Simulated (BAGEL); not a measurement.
# C2HF5 (pentafluoroethane): HF/STO-3G (density fitting with cc-pvqz-jkfit)

Aim: the vertical ionisation energy of C2HF5 (pentafluoroethane) at HF/STO-3G (density fitting with cc-pvqz-jkfit), from 2 runs. 

The results are computed with BAGEL 1.2.2.

### 1 The system as given

C2HF5: 8 atoms, total charge 0, spin state singlet. SMILES: `FC(F)C(F)(F)F`. The coordinates come from a PBE0-D4/def2-TZVP relaxation.

Bond lengths: F1–C2 1.342 Å, C2–F3 1.342 Å, C2–C4 1.535 Å, C4–F5 1.331 Å, C4–F6 1.325 Å, C4–F7 1.331 Å, C2–H8 1.094 Å. Some angles: F1–C2–F3 109.0°, F1–C2–C4 109.0°, F3–C2–C4 109.0°, C2–C4–F5 109.6°, C2–C4–F6 111.5°, C2–C4–F7 109.6°, F5–C4–F6 108.8°, F5–C4–F7 108.5°, F6–C4–F7 108.8°, F1–C2–H8 109.7°.

### 2 A single-point energy at HF/STO-3G (density fitting with cc-pvqz-jkfit)

File job.json:

```json
{ "bagel" : [

{
  "title" : "molecule",
  "basis" : "sto-3g",
  "df_basis" : "cc-pvqz-jkfit",
  "angstrom" : "true",
  "geometry" : [
    { "atom" : "F", "xyz" : [       1.108900,      -0.553860,       1.234420 ] },
    { "atom" : "C", "xyz" : [       0.191970,      -0.710550,       0.267130 ] },
    { "atom" : "F", "xyz" : [      -0.910270,      -1.264250,       0.795780 ] },
    { "atom" : "C", "xyz" : [      -0.167930,       0.666540,      -0.306450 ] },
    { "atom" : "F", "xyz" : [       0.918210,       1.227580,      -0.833280 ] },
    { "atom" : "F", "xyz" : [      -0.654150,       1.470010,       0.628030 ] },
    { "atom" : "F", "xyz" : [      -1.077870,       0.524920,      -1.267700 ] },
    { "atom" : "H", "xyz" : [       0.591130,      -1.360390,      -0.517920 ] }
  ]
},

{
  "title" : "hf",
  "charge" : 0
},

{
  "title" : "print",
  "file" : "orbitals.molden",
  "orbitals" : "true"
}

]}
```

The run is started by

```
BAGEL_NUM_THREADS=1 BAGEL job.json > job.out
```

Output:

```text
* using 1 threads per process

  ===============================================================
  ===============================================================

  *** Geometry ***

  { "atom" : "F", "xyz" : [      2.095517,     -1.046644,      2.332716 ] },
  { "atom" : "C", "xyz" : [      0.362771,     -1.342745,      0.504803 ] },
  { "atom" : "F", "xyz" : [     -1.720161,     -2.389086,      1.503806 ] },
  { "atom" : "C", "xyz" : [     -0.317342,      1.259578,     -0.579107 ] },
  { "atom" : "F", "xyz" : [      1.735165,      2.319790,     -1.574671 ] },
  { "atom" : "F", "xyz" : [     -1.236164,      2.777916,      1.186805 ] },
  { "atom" : "F", "xyz" : [     -2.036879,      0.991955,     -2.395606 ] },
  { "atom" : "H", "xyz" : [      1.117074,     -2.570765,     -0.978727 ] },

  Number of auxiliary basis functions:      793

  Since a DF basis is specified, we compute 2- and 3-index integrals:
    o Being stored without compression. Storage requirement is 0.008 GB

  Number of basis functions:       36
  Number of electrons      :       58

    * METHOD: MOLECULE                             0.64

  *** RHF ***

  === Nuclear Repulsion ===
   360.7080805058

      * DIIS with orbital gradients will be used.

  === RHF iteration (sto-3g) ===
      0       -565.27284996          0.02802648           0.07
      1       -565.54795837          0.00845002           0.07
      2       -565.57348652          0.00144469           0.07
      3       -565.57539211          0.00016530           0.07
      4       -565.57541369          0.00002791           0.07
      5       -565.57541417          0.00000400           0.07
      6       -565.57541418          0.00000124           0.07
      7       -565.57541418          0.00000044           0.07
      8       -565.57541418          0.00000011           0.07
      9       -565.57541418          0.00000003           0.07
     10       -565.57541418          0.00000001           0.07
    * SCF iteration converged.

    * Permanent dipole moment:
           (   -0.153716,     0.274491,     0.262927) a.u.

    * METHOD: HF                                   0.92

    * METHOD: PRINT                                0.00

  ===============================================================
```

Wall time 1.7 s (1 thread of Arm Neoverse V1, shared host); peak memory 0.091 GiB.

### 3 The doublet cation, same level

File input.json:

```json
{ "bagel" : [

{
  "title" : "molecule",
  "basis" : "sto-3g",
  "df_basis" : "cc-pvqz-jkfit",
  "angstrom" : true,
  "geometry" : [
    { "atom" : "F", "xyz" : [    1.108900,   -0.553860,    1.234420 ] },
    { "atom" : "C", "xyz" : [    0.191970,   -0.710550,    0.267130 ] },
    { "atom" : "F", "xyz" : [   -0.910270,   -1.264250,    0.795780 ] },
    { "atom" : "C", "xyz" : [   -0.167930,    0.666540,   -0.306450 ] },
    { "atom" : "F", "xyz" : [    0.918210,    1.227580,   -0.833280 ] },
    { "atom" : "F", "xyz" : [   -0.654150,    1.470010,    0.628030 ] },
    { "atom" : "F", "xyz" : [   -1.077870,    0.524920,   -1.267700 ] },
    { "atom" : "H", "xyz" : [    0.591130,   -1.360390,   -0.517920 ] }
  ]
},
{ "title" : "uhf", "charge" : 1, "nopen" : 1 },
{ "title" : "print", "file" : "orbitals.molden", "orbitals" : true }

]}
```

The run is started by

```
BAGEL_NUM_THREADS=1 BAGEL input.json > input.out
```

Output:

```text
* using 1 threads per process

  ===============================================================
  ===============================================================

  *** Geometry ***

  { "atom" : "F", "xyz" : [      2.095517,     -1.046644,      2.332716 ] },
  { "atom" : "C", "xyz" : [      0.362771,     -1.342745,      0.504803 ] },
  { "atom" : "F", "xyz" : [     -1.720161,     -2.389086,      1.503806 ] },
  { "atom" : "C", "xyz" : [     -0.317342,      1.259578,     -0.579107 ] },
  { "atom" : "F", "xyz" : [      1.735165,      2.319790,     -1.574671 ] },
  { "atom" : "F", "xyz" : [     -1.236164,      2.777916,      1.186805 ] },
  { "atom" : "F", "xyz" : [     -2.036879,      0.991955,     -2.395606 ] },
  { "atom" : "H", "xyz" : [      1.117074,     -2.570765,     -0.978727 ] },

  Number of auxiliary basis functions:      793

  Since a DF basis is specified, we compute 2- and 3-index integrals:
    o Being stored without compression. Storage requirement is 0.008 GB

  Number of basis functions:       36
  Number of electrons      :       58

    * METHOD: MOLECULE                             0.65

  *** Open-shell HF ***

  === Nuclear Repulsion ===
   360.7080805058

      * DIIS with orbital gradients will be used.

  === UHF iteration (sto-3g) ===
      0       -564.77995688          0.06714027           0.15
      1       -565.12771063          0.03124715           0.15
      2       -565.19176106          0.01310053           0.15
      3       -565.20521267          0.00134489           0.15
      4       -565.20615825          0.00054110           0.17
      5       -565.20645587          0.00040754           0.17
      6       -565.20678036          0.00022774           0.16
      7       -565.20688411          0.00011087           0.16
      8       -565.20690400          0.00005568           0.16
      9       -565.20690750          0.00002970           0.15
     10       -565.20690840          0.00001972           0.16
     11       -565.20690883          0.00001219           0.16
     12       -565.20690905          0.00000569           0.16
     13       -565.20690909          0.00000339           0.15
     14       -565.20690911          0.00000200           0.15
     15       -565.20690911          0.00000121           0.17
     16       -565.20690911          0.00000070           0.17
     17       -565.20690912          0.00000040           0.15
     18       -565.20690912          0.00000018           0.16
     19       -565.20690912          0.00000008           0.16
     20       -565.20690912          0.00000004           0.16
     21       -565.20690912          0.00000003           0.16
     22       -565.20690912          0.00000002           0.17
     23       -565.20690912          0.00000001           0.16
     24       -565.20690912          0.00000001           0.17
    * SCF iteration converged.

    * S^2 (UHF) is 0.7705

    * Permanent dipole moment:
           (   -0.302562,     0.708793,     0.244640) a.u.

    * METHOD: UHF                                  4.13

    * METHOD: PRINT                                0.00

  ===============================================================
```

Wall time 5.1 s (1 thread of Arm Neoverse V1, shared host); peak memory 0.091 GiB.

### 4 Results

At HF/STO-3G (density fitting with cc-pvqz-jkfit):

```
                                          quantity          value
                       singlet C2HF5: total energy  -565.57541 Eh
                      singlet C2HF5: dipole moment         1.04 D
                        singlet C2HF5: HOMO energy      -10.44 eV
                        singlet C2HF5: LUMO energy       13.55 eV
                      singlet C2HF5: HOMO–LUMO gap       23.99 eV
                      doublet cation: total energy  -565.20691 Eh
                              doublet cation: ⟨S²⟩          0.770
vertical ionisation energy (to the doublet cation)      10.028 eV
```

What this shows: The vertical ionisation energy comes to 10.03 eV (968 kJ/mol). −ε(HOMO) before ionisation, 10.44 eV, is 0.41 eV above this ionisation energy. In a minimal basis such a difference can be off by several eV, whatever the method.
